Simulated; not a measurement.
# MnIn: a trial structure relaxed

Where does this trial cell of MnIn go when cell and atoms are let free?

Program: an electronic-structure code. Level of theory: DFT PBE, scalar-relativistic, plane waves, PAW. These are calculated values, not measurements.

## (1) The system as given

Symmetry: Fm-3m, No. 225, cubic system. Conventional cell: a = 5.344 Å, b = 5.344 Å, c = 5.344 Å, α = 90.00°, β = 90.00°, γ = 90.00°. Around Mn (site symmetry m-3m) lie 6 In at 2.67 Å. Around In (site symmetry m-3m) lie 6 Mn at 2.67 Å.

As a file:

```cif
data_structure
_symmetry_space_group_name_H-M 'Fm-3m'
_symmetry_Int_Tables_number 225
_cell_length_a 5.3436
_cell_length_b 5.3436
_cell_length_c 5.3436
_cell_angle_alpha 90.000
_cell_angle_beta 90.000
_cell_angle_gamma 90.000
_cell_volume 152.58
loop_
_atom_site_label
_atom_site_type_symbol
_atom_site_symmetry_multiplicity
_atom_site_Wyckoff_symbol
_atom_site_fract_x
_atom_site_fract_y
_atom_site_fract_z
_atom_site_occupancy
Mn1 Mn 4 b 0.50000 0.00000 0.00000 1
In1 In 4 a 0.00000 0.00000 0.00000 1
```

The cell is invented: species swapped into a database cell of SmS (Fm-3m, No. 225), with Mn on the Sm sites and In on the S sites. Lengths come from tabulated atomic sizes and are only a guess.

## (2) A first look at the guess

The input, input.yaml:

```yaml
crystal:
  lattice:
    - [0.0, 2.67180119, 2.67180119]
    - [2.67180119, 0.0, 2.67180119]
    - [2.67180119, 2.67180119, 0.0]
  atoms:
    - { symbol: Mn, position: [0.5, 0.5, 0.5], spin: 4.0 }
    - { symbol: In, position: [0.0, 0.0, 0.0] }
basis:
  ecutwfc: 420
kpoints:
  mp_grid: { grid: [6, 6, 6] }
hamiltonian:
  xc: pbe
scf:
  occupations: { method: gaussian, width: 0.1 }
  lower_state_search: "off"
output:
  forces: true
  stress: true
  eigenvalues: true
  populations: true
magnetization:
  spin_polarized: true
```

Started as:

```bash
> dft run input.yaml --threads 1 --pin off --max-ram 2560MiB --backend cpu --events-out ev --progress --plain --runs-dir out
```

The program printed (excerpt; [...] marks lines left out):

```text
[...]
SCF converged after 10 iterations
Magnetization: 2.9784 μB (15.4892 up, 12.5108 down)
Absolute magnetization: 3.4442 μB (∫|ρ↑−ρ↓|, with the PAW one-centre terms)
Spin contamination: 0.1588 ħ² per cell (⟨S²⟩ above its minimum at these occupations)
Per-site moments (μB) at R_I (Å): [(3.0851725337083686, 1.102117990875), (-0.08931627279657323, 1.102117990875)]
Free energy (F): -9495.478517 eV
[...]
E sigma→0 (E₀):  -9495.475565 eV
Entropy (-TS):   -0.005903 eV (-2.951 meV/atom)
Fermi energy:    12.502451 eV
[...]
--- Forces (eV/Å), atoms counted from 1 ---
  atom   1  Mn     0.00000000    -0.00000000    -0.00000000
  atom   2  In    -0.00000000     0.00000000    -0.00000000
[...]
--- Stress (GPa, compression-positive) ---
        4.692298      -0.000000       0.000000
        0.000000       4.692298       0.000000
        0.000000      -0.000000       4.692298
  P = ⅓ Tr σ = 4.6923 GPa (46.923 kbar)
--- Band table (eV; the first three rows and the last of 32) ---
  k-point 0 ↑: bands = ["-67.8809", "-36.6596", "-36.6596", "-36.6596", "-1.7517", "-1.7517", "-1.6542", "-1.6542", "-1.6542", "3.4095", "10.4338", "10.4338", "10.4338", "11.0783", "11.0783", "18.2654", "18.2654", "18.2654", "21.7144", "23.8394"]
[...]
--- Löwdin populations: 2 sites ---
  site symbol       q [e]    m [muB]
     0     Mn     14.3175     3.3113
     1     In     13.6066    -0.3294
  spilling = 0.002713 (of n_electrons = 28.000000)
```

Run time: 11 s. Hardware: 1 thread of Intel Xeon at 2.50GHz (Skylake/Cascade Lake), shared host; peak memory 0.33 GiB.

Site by site:

| atom | moment in the atom's sphere (μB) | Löwdin electrons |
| --- | --- | --- |
| Mn1 | 3.09 | 14.32 |
| In2 | -0.09 | 13.61 |

The probe gives pressure 4.7 GPa, largest force 0.00 eV/Å, gap on this mesh none (metal). A cheap, loose relaxation comes first.

## (3) A loose first relaxation

Changes to input.yaml since step 2:

```diff
@@ -24 +24,6 @@
   spin_polarized: true
+relax:
+  adjacent_minimum: "off"
+  f_tol: 0.04
+  max_steps: 70
+  cell: { stress_tol: 0.4 }
```

Started as:

```bash
> dft run input.yaml --threads 1 --pin off --max-ram 2560MiB --backend cpu --events-out ev --progress --plain --runs-dir out
```

The program printed:

```text
Warning: RAYON_NUM_THREADS=1 ignored (pool sized by the plan → 1); use --threads N
Engine: dft, x86_64-unknown-linux-gnu
Pseudopotentials: kind: paw
Pseudopotential: Mn, paw, valence charge 15, recommended cutoff 420 eV (normal), Mn.paw
Pseudopotential: In, paw, valence charge 13, recommended cutoff 420 eV (normal), In.paw
Functional definition: PBE
  parameter kappa = 0.804
  parameter beta = 0.06672455060314922
  exchange = pbe_x(kappa = kappa, mu = beta*pi^2/3)
  correlation = pbe_c(beta = beta)
Crystal: 2 atoms, lattice volume = 38.145 Å³
Basis set: ecut = 420 eV, 725 PW (Γ), exchange–correlation on 54×54×54 points (8 copies of the dense FFT grid, shifted against one another)
Bands: 20, of which v1, the nominal top of the filled ones, is band 14 counted from 1 (13 counted from 0)
Symmetry: 48 space group operations
Space group: Fm-3m (ITA 225), of the structure as read, at distance tolerance 3.4e-5 Å
Magnetic group: BNS 225.116 (UNI 1618), of the structure as read, at distance tolerance 3.4e-5 Å
k-points: 16 of 216
Non-local potential: Mn, projectors of the file, l = 0: 3, l = 1: 2, l = 2: 3, l = 3: 1
Non-local potential: In, projectors of the file, l = 0: 2, l = 1: 2, l = 2: 2, l = 3: 2
PAW form: soft (Blöchl's): semilocal exchange-correlation on the pseudo side does not see the compensation charge
PAW one-centre angular grid: Mn, 590 points (default); XC on 64 Gauss nodes
PAW one-centre angular grid: In, 590 points (default); XC on 64 Gauss nodes
Initial density: superposition of atomic densities (chi_scale 0.1, normalization cell)
Starting moments: Σ|m| = 4 μB on 1 of 2 sites
Initial wavefunctions: pseudopotential atomic-orbital guess
Functional: x = pbe(κ = 0.804, μ = 0.2195149727645171), c = pbe(β = 0.06672455060314922)
SCF iter   1: F=—  HF=-9495.802965 eV  |F-HF|=—  |Δ(HF+E_count)|=         —  Δρ=6.73e-2 (↑2.48e-2 ↓6.73e-2)  dr2=3.20e0  dr2_m=2.52e-1  M=3.103 μB ∫|m|=3.496 μB  β_m=0.30  ethr=3.10e-3  ⟨swp⟩=4.3  Hψ=2469  notcnv=0
preconditioner: auto → Kerker (q_TF=auto, 2.591 Å⁻¹)  [metal: Δε(μ)=0.061 eV  Ē_g=12.435 eV  σ=0.100 eV  W_gap=0.31  n_scr=14 (ndim 8)  ℏωp=26.9 eV  f_vac=0.000  D(μ)=1.81/eV (n_scr^D=14)]
spin=Collinear: Kerker preconditioning applied to the charge; magnetization (m = ρ↑ − ρ↓) channel mixes plain (no charge-response kernel on spin).
SCF iter   2: F=—  HF=-9495.432186 eV  |F-HF|=—  |Δ(HF+E_count)|=   3.71e-1  Δρ=2.59e-2 (↑2.59e-2 ↓2.47e-2)  dr2=1.87e-1  dr2_m=1.90e-1  M=3.276 μB ∫|m|=3.654 μB  β_m=0.30  ethr=3.10e-3  ⟨swp⟩=2.2  Hψ=1192  notcnv=0  defer=35
Mixer restart at iter 2: flushing history
spin-set hold released at iteration 2 (the charge has settled, or the pull on large starting moments outlasts its swing): the magnetisation degrees of freedom join the quasi-Newton model from the next iteration; the mixer history was flushed
SCF iter   3: F=—  HF=-9495.433118 eV  |F-HF|=—  |Δ(HF+E_count)|=   9.32e-4  Δρ=2.12e-2 (↑1.95e-2 ↓2.12e-2)  dr2=1.17e-1  dr2_m=1.24e-1  M=3.211 μB ∫|m|=3.618 μB  β_m=0.64  ethr=6.66e-4  ⟨swp⟩=2.0  Hψ=856  notcnv=0  defer=35
SCF iter   4: F=—  HF=-9495.489514 eV  |F-HF|=—  |Δ(HF+E_count)|=   5.64e-2  Δρ=1.36e-2 (↑1.36e-2 ↓5.42e-3)  dr2=1.04e-1  dr2_m=6.66e-3  M=3.049 μB ∫|m|=3.503 μB  β_m=0.54  ethr=4.19e-4  ⟨swp⟩=2.4  Hψ=1124  notcnv=0  defer=35
SCF iter   5: F=—  HF=-9495.477580 eV  |F-HF|=—  |Δ(HF+E_count)|=   1.19e-2  Δρ=2.92e-3 (↑1.87e-3 ↓2.92e-3)  dr2=7.77e-4  dr2_m=1.64e-3  M=2.990 μB ∫|m|=3.473 μB  β_m=0.68  ethr=3.73e-4  ⟨swp⟩=2.0  Hψ=1005  notcnv=0  defer=35
SCF iter   6: F=—  HF=-9495.478436 eV  |F-HF|=—  |Δ(HF+E_count)|=   8.56e-4  Δρ=9.08e-4 (↑9.08e-4 ↓5.41e-4)  dr2=5.26e-4  dr2_m=4.71e-5  M=2.980 μB ∫|m|=3.451 μB  β_m=0.79  ethr=2.77e-6  ⟨swp⟩=2.0  Hψ=1133  notcnv=0  defer=35
SCF iter   7: F=—  HF=-9495.478506 eV  |F-HF|=—  |Δ(HF+E_count)|=   6.99e-5  Δρ=3.24e-4 (↑8.39e-5 ↓3.24e-4)  dr2=3.69e-5  dr2_m=8.73e-6  M=2.978 μB ∫|m|=3.444 μB  β_m=0.90  ethr=1.88e-6  ⟨swp⟩=2.0  Hψ=716  notcnv=0  defer=35
SCF iter   8: F=—  HF=-9495.478519 eV  |F-HF|=—  |Δ(HF+E_count)|=   1.30e-5  Δρ=1.49e-4 (↑9.05e-5 ↓1.49e-4)  dr2=1.87e-5  dr2_m=4.67e-7  M=2.978 μB ∫|m|=3.442 μB  β_m=0.95  ethr=1.32e-7  ⟨swp⟩=2.1  Hψ=774  notcnv=0  defer=35
SCF iter   9: F=—  HF=-9495.478517 eV  |F-HF|=—  |Δ(HF+E_count)|=   1.88e-6  Δρ=2.58e-5 (↑2.58e-5 ↓2.32e-5)  dr2=7.85e-7  dr2_m=7.54e-9  M=2.978 μB ∫|m|=3.442 μB  β_m=0.97  ethr=6.68e-8  ⟨swp⟩=1.8  Hψ=696  notcnv=0  defer=35
SCF iter  10: F=-9495.478517 eV  HF=-9495.478517 eV  |F-HF|=4.09e-9  |Δ(HF+E_count)|=   7.47e-8  Δρ=2.85e-6 (↑2.64e-6 ↓2.85e-6)  dr2=1.44e-8  dr2_m=4.05e-10  M=2.978 μB ∫|m|=3.441 μB  ethr=3.57e-10  ⟨swp⟩=6.6  Hψ=2696  notcnv=0
SCF 1 converged in 10 iterations: F = -9495.478517 eV  dr2 = 1.44e-8
relax step   1: F+E_penalty+E_count = -9495.47851678 eV  Δ(F+E_penalty+E_count) = +0.000e0 eV  max|allowed force component| = 7.800e-29 eV/Å  Δτ_max = 0.0000 Å  P = +4.692 GPa  Ω = 38.145 Å³  (10 SCF iters, dr2 threshold 1.00e-7 eV, accepted)
Crystal: 2 atoms, lattice volume = 40.896 Å³
Basis set: ecut = 420 eV, 821 PW (Γ), exchange–correlation on 54×54×54 points (8 copies of the dense FFT grid, shifted against one another)
Initial density: handed on by an earlier stage of this run
Starting moments: Σ|m| = 4 μB on 1 of 2 sites; this step starts from the density that it was given
Initial wavefunctions: those handed on with the density
iter 1 solved again at ethr=1.13e-4 eV; its pass at ethr=3.10e-3 eV (dr2=3.17e-2 eV) is discarded
SCF iter   1: F=—  HF=-9495.512893 eV  |F-HF|=—  |Δ(HF+E_count)|=         —  Δρ=1.05e-2 (↑4.62e-3 ↓1.05e-2)  dr2=3.16e-2  dr2_m=1.97e-2  M=3.094 μB ∫|m|=3.570 μB  β_m=0.30  ethr=1.13e-4  ⟨swp⟩=1.0  Hψ=3448  notcnv=0
preconditioner: auto → Kerker (q_TF=auto, 2.561 Å⁻¹)  [metal: Δε(μ)=0.058 eV  Ē_g=12.806 eV  σ=0.100 eV  W_gap=0.32  n_scr=14 (ndim 8)  ℏωp=26.0 eV  f_vac=0.000  D(μ)=1.41/eV (n_scr^D=14)]
spin=Collinear: Kerker preconditioning applied to the charge; magnetization (m = ρ↑ − ρ↓) channel mixes plain (no charge-response kernel on spin).
SCF iter   2: F=—  HF=-9495.511744 eV  |F-HF|=—  |Δ(HF+E_count)|=   1.15e-3  Δρ=6.21e-3 (↑6.21e-3 ↓5.66e-3)  dr2=4.07e-3  dr2_m=1.25e-2  M=3.096 μB ∫|m|=3.575 μB  β_m=0.48  ethr=1.13e-4  ⟨swp⟩=2.0  Hψ=867  notcnv=0
SCF iter   3: F=—  HF=-9495.513773 eV  |F-HF|=—  |Δ(HF+E_count)|=   2.03e-3  Δρ=4.56e-3 (↑2.27e-3 ↓4.56e-3)  dr2=5.23e-3  dr2_m=4.12e-3  M=3.122 μB ∫|m|=3.594 μB  β_m=0.63  ethr=1.45e-5  ⟨swp⟩=3.0  Hψ=1172  notcnv=0
SCF iter   4: F=—  HF=-9495.514320 eV  |F-HF|=—  |Δ(HF+E_count)|=   5.47e-4  Δρ=8.82e-4 (↑8.82e-4 ↓4.09e-4)  dr2=1.48e-4  dr2_m=1.30e-4  M=3.155 μB ∫|m|=3.623 μB  β_m=0.81  ethr=1.45e-5  ⟨swp⟩=1.8  Hψ=761  notcnv=0
SCF iter   5: F=—  HF=-9495.514492 eV  |F-HF|=—  |Δ(HF+E_count)|=   1.72e-4  Δρ=2.28e-4 (↑9.64e-5 ↓2.28e-4)  dr2=7.87e-6  dr2_m=8.21e-6  M=3.169 μB ∫|m|=3.637 μB  β_m=0.91  ethr=5.29e-7  ⟨swp⟩=2.1  Hψ=997  notcnv=0
SCF iter   6: F=—  HF=-9495.514511 eV  |F-HF|=—  |Δ(HF+E_count)|=   1.94e-5  Δρ=1.31e-4 (↑3.65e-5 ↓1.31e-4)  dr2=6.60e-6  dr2_m=1.32e-6  M=3.172 μB ∫|m|=3.642 μB  β_m=0.95  ethr=2.81e-8  ⟨swp⟩=2.0  Hψ=1075  notcnv=0
SCF iter   7: F=—  HF=-9495.514512 eV  |F-HF|=—  |Δ(HF+E_count)|=   5.53e-7  Δρ=4.63e-5 (↑4.63e-5 ↓2.46e-5)  dr2=1.91e-6  dr2_m=5.38e-8  M=3.173 μB ∫|m|=3.644 μB  β_m=0.98  ethr=2.36e-8  ⟨swp⟩=2.2  Hψ=899  notcnv=0
SCF iter   8: F=-9495.514512 eV  HF=-9495.514512 eV  |F-HF|=1.98e-7  |Δ(HF+E_count)|=   1.85e-7  Δρ=1.20e-5 (↑1.11e-5 ↓1.20e-5)  dr2=1.93e-7  dr2_m=1.77e-9  M=3.174 μB ∫|m|=3.644 μB  ethr=7.14e-10  ⟨swp⟩=3.3  Hψ=2362  notcnv=0
SCF 2 converged in 8 iterations: F = -9495.514512 eV  dr2 = 1.93e-7
relax step   2: F+E_penalty+E_count = -9495.51451164 eV  Δ(F+E_penalty+E_count) = -3.599e-2 eV  max|allowed force component| = 7.100e-29 eV/Å  Δτ_max = 0.0000 Å  P = +0.229 GPa  Ω = 40.896 Å³  energy of the carried Pulay correction = -9.817e-4 eV  (8 SCF iters, dr2 threshold 2.00e-7 eV, accepted)
Initial wavefunctions: pseudopotential atomic-orbital guess (no wavefunctions were taken with the density)
iter 1 solved again at ethr=1.16e-8 eV; its pass at ethr=3.10e-3 eV (dr2=3.24e-6 eV) is discarded
SCF iter   1: F=—  HF=-9495.515383 eV  |F-HF|=—  |Δ(HF+E_count)|=         —  Δρ=8.19e-5 (↑5.80e-5 ↓8.19e-5)  dr2=1.26e-6  dr2_m=3.54e-7  M=3.174 μB ∫|m|=3.644 μB  β_m=0.30  ethr=1.16e-8  ⟨swp⟩=3.6  Hψ=4572  notcnv=0
preconditioner: auto → Kerker (q_TF=auto, 2.561 Å⁻¹)  [metal: Δε(μ)=0.004 eV  Ē_g=12.755 eV  σ=0.100 eV  W_gap=0.02  n_scr=14 (ndim 8)  ℏωp=26.0 eV  f_vac=0.000  D(μ)=1.69/eV (n_scr^D=14)]
spin=Collinear: Kerker preconditioning applied to the charge; magnetization (m = ρ↑ − ρ↓) channel mixes plain (no charge-response kernel on spin).
SCF iter   2: F=—  HF=-9495.515393 eV  |F-HF|=—  |Δ(HF+E_count)|=   9.62e-6  Δρ=5.76e-5 (↑4.15e-5 ↓5.76e-5)  dr2=6.09e-7  dr2_m=1.92e-7  M=3.174 μB ∫|m|=3.644 μB  β_m=0.60  ethr=4.49e-9  ⟨swp⟩=2.0  Hψ=795  notcnv=0
SCF iter   3: F=—  HF=-9495.515394 eV  |F-HF|=—  |Δ(HF+E_count)|=   9.67e-7  Δρ=1.28e-5 (↑8.59e-6 ↓1.28e-5)  dr2=1.08e-7  dr2_m=3.38e-9  M=3.174 μB ∫|m|=3.644 μB  β_m=0.59  ethr=2.18e-9  ⟨swp⟩=2.1  Hψ=889  notcnv=0
SCF iter   4: F=—  HF=-9495.515394 eV  |F-HF|=—  |Δ(HF+E_count)|=   3.39e-9  Δρ=7.75e-6 (↑7.75e-6 ↓5.00e-6)  dr2=3.37e-8  dr2_m=3.43e-9  M=3.174 μB ∫|m|=3.644 μB  β_m=0.58  ethr=3.84e-10  ⟨swp⟩=2.1  Hψ=842  notcnv=0
SCF iter   5: F=—  HF=-9495.515394 eV  |F-HF|=—  |Δ(HF+E_count)|=  7.24e-10  Δρ=2.25e-6 (↑2.25e-6 ↓2.20e-6)  dr2=1.87e-9  dr2_m=6.86e-10  M=3.174 μB ∫|m|=3.644 μB  β_m=0.78  ethr=1.20e-10  ⟨swp⟩=1.5  Hψ=677  notcnv=0
SCF iter   6: F=-9495.515394 eV  HF=-9495.515394 eV  |F-HF|=3.53e-10  |Δ(HF+E_count)|=  6.18e-10  Δρ=1.20e-6 (↑1.20e-6 ↓6.85e-7)  dr2=5.96e-10  dr2_m=1.18e-10  M=3.174 μB ∫|m|=3.644 μB  ethr=4.57e-12  ⟨swp⟩=3.8  Hψ=1758  notcnv=0
SCF 3 converged in 6 iterations: F = -9495.515394 eV  dr2 = 5.96e-10
relax step   3: F+E_penalty+E_count = -9495.51539351 eV  Δ(F+E_penalty+E_count) = -8.819e-4 eV  max|allowed force component| = 1.528e-28 eV/Å  Δτ_max = 0.0000 Å  P = +0.219 GPa  Ω = 40.896 Å³  stress off target by 2.19e-1 GPa  SCF on the basis re-selected at this cell (its energy is not comparable with the rows above)  (6 SCF iters)
basis re-selected at this cell: Δ(F+E_penalty+E_count) = -8.819e-4 eV, ΔP = -0.010 GPa vs the last step (what re-selecting the basis moved, of the pressure what is left beyond the Pulay correction that the steps carried, after the strain that the cell walked since its last selection, with what the two solves' SCF thresholds leave and, on support functions, any second-order correction that the steps lacked; it is no measure of the basis error at this ecutwfc). This SCF's stress stands 2.19e-1 GPa from its target on what of the cell is left free (relax.cell.stress_tol is 4.00e-1 GPa) and its largest allowed force component is 1.53e-28 eV/Å (relax.f_tol is 4.00e-2 eV/Å): within both
SCF converged after 6 iterations
Magnetization: 3.1736 μB (15.5868 up, 12.4132 down)
Absolute magnetization: 3.6464 μB (∫|ρ↑−ρ↓|, with the PAW one-centre terms)
Spin contamination: 0.1739 ħ² per cell (⟨S²⟩ above its minimum at these occupations)
Per-site moments (μB) at R_I (Å): [(3.2788011609874395, 1.1279956027946412), (-0.09506003389682391, 1.1279956027946412)]
Free energy (F): -9495.515394 eV
Harris-Foulkes:  -9495.515394 eV  (|F-HF|=3.53e-10)
Internal energy: -9495.506921 eV  (E = F + TS)
E sigma→0 (E₀):  -9495.511157 eV
Entropy (-TS):   -0.008473 eV (-4.236 meV/atom)
Fermi energy:    11.415466 eV
--- Per-component energies (eV) ---
  E_band       = -289.945070
  E_kinetic    = 546.883373
  E_local      = -3266.419726  (includes V_loc(G=0)·N_el)
  E_nonlocal   = 615.114557
  E_hartree    = 1333.320285
  E_xc         = -327.846204
  E_vxc        = -243.195499  (∫ρ·V_xc dr)
  E_paw        = -5458.964286  (= ΣΔE_a)
  E_vpaw       = -608.966735  (= ΣTr[D̂ρ^β])
  E_aug_tail   = 0.000016  (compensation charges beyond the density's cutoff)
  E_ewald      = -2937.594935
  E_smearing   = -0.008473  (= −TS)
  E_closure    = 0.000000  (closes the sum)
  Σ components = -9495.515394   (vs F -9495.515394, Δ=0.00e0)
--- Forces (eV/Å), atoms counted from 1 ---
  atom   1  Mn     0.00000000    -0.00000000    -0.00000000
  atom   2  In    -0.00000000     0.00000000     0.00000000
  max |Σ_I F_I| component: 3.00e-28 eV/Å
--- Stress (GPa, compression-positive) ---
        0.219134       0.000000       0.000000
        0.000000       0.219134       0.000000
        0.000000      -0.000000       0.219134
  P = ⅓ Tr σ = 0.2191 GPa (2.191 kbar)
--- Band table (eV; the first three rows and the last of 32) ---
  k-point 0 ↑: bands = ["-69.0986", "-37.8696", "-37.8696", "-37.8696", "-2.7354", "-2.7354", "-2.6511", "-2.6511", "-2.6511", "2.7266", "9.2931", "9.2931", "9.2931", "9.8618", "9.8618", "16.7994", "16.7994", "16.7994", "20.5746", "22.2511"]
  k-point 1 ↑: bands = ["-69.0986", "-37.8707", "-37.8699", "-37.8699", "-2.7264", "-2.7264", "-2.6475", "-2.6295", "-2.6295", "3.1748", "9.1574", "9.2981", "9.2981", "9.7135", "9.7135", "14.3098", "16.9421", "16.9421", "19.9396", "21.6140"]
  k-point 2 ↑: bands = ["-69.0985", "-37.8730", "-37.8704", "-37.8704", "-2.7152", "-2.7152", "-2.6423", "-2.5784", "-2.5784", "4.4960", "8.5487", "9.1252", "9.1252", "9.6339", "9.6339", "11.1799", "17.3835", "17.3835", "19.3325", "19.7200"]
  k-point 15 ↓: bands = ["-65.5975", "-34.4374", "-34.4359", "-34.4356", "-2.8022", "-2.7100", "-2.7046", "-2.6050", "-2.5522", "6.8939", "9.2138", "10.4594", "10.7945", "13.0370", "13.1801", "13.2245", "13.2413", "13.7136", "19.3715", "20.5548"]
--- Relaxed structure (2 steps of the walk, 2 accepted, 1 SCFs on fresh bases) ---
  F+E_penalty+E_count = -9495.51539351 eV   max|allowed force component| = 1.528e-28 eV/Å   (the final SCF, on the basis selected at the relaxed cell)
  cell:  # Å, volume = 40.8960 Å³
    - [7.897826650988165e-34, 2.734534794653676, 2.734534794653676]
    - [2.734534794653676, -5.859677837829929e-34, 2.734534794653676]
    - [2.734534794653676, 2.734534794653676, -1.528611609868677e-34]
  atoms:
    - { symbol: Mn, position: [0.49999999999999994, 0.49999999999999994, 0.49999999999999994] }
    - { symbol: In, position: [-9.010447482000127e-36, 6.757835611500095e-36, 9.761318105500137e-36] }
--- Löwdin populations: 2 sites ---
  site symbol       q [e]    m [muB]
     0     Mn     14.2740     3.5106
     1     In     13.6528    -0.3354
  spilling = 0.002614 (of n_electrons = 28.000000)
```

It took 26 s on 1 thread of Intel Xeon at 2.50GHz (Skylake/Cascade Lake), shared host; peak memory 0.35 GiB.

Step by step:

| step | energy from step 1 (eV/cell) | largest force component (eV/Å) | pressure (GPa) | volume (Å³) |
| --- | --- | --- | --- | --- |
| 1 | 0.0000 | 0.0000 | 4.69 | 38.15 |
| 2 | -0.0360 | 0.0000 | 0.23 | 40.90 |
| 3 | -0.0369 | 0.0000 | 0.22 | 40.90 |

Step 1 is the start. Step 3 repeats the geometry before it on a plane-wave basis chosen anew for that cell, so its energy need not be comparable with the rows above.

Lengths and angles in the start's conventional setting:

|  | before | after | change |
| --- | --- | --- | --- |
| a (Å) | 5.344 | 5.469 | +2.3 % |
| b (Å) | 5.344 | 5.469 | +2.3 % |
| c (Å) | 5.344 | 5.469 | +2.3 % |
| volume (Å³/atom) | 19.07 | 20.45 | +7.2 % |
| shortest distance (Å) | 2.672 | 2.735 | +2.3 % |
| space group (0.01 Å) | Fm-3m | Fm-3m | same |

Forces and stress were held to the start's 48 operations: a distortion of lower symmetry was not tested.

By site:

| atom | moment in the atom's sphere (μB) | Löwdin electrons |
| --- | --- | --- |
| Mn1 | 3.28 | 14.27 |
| In2 | -0.10 | 13.65 |

[end of part 1 of 2]
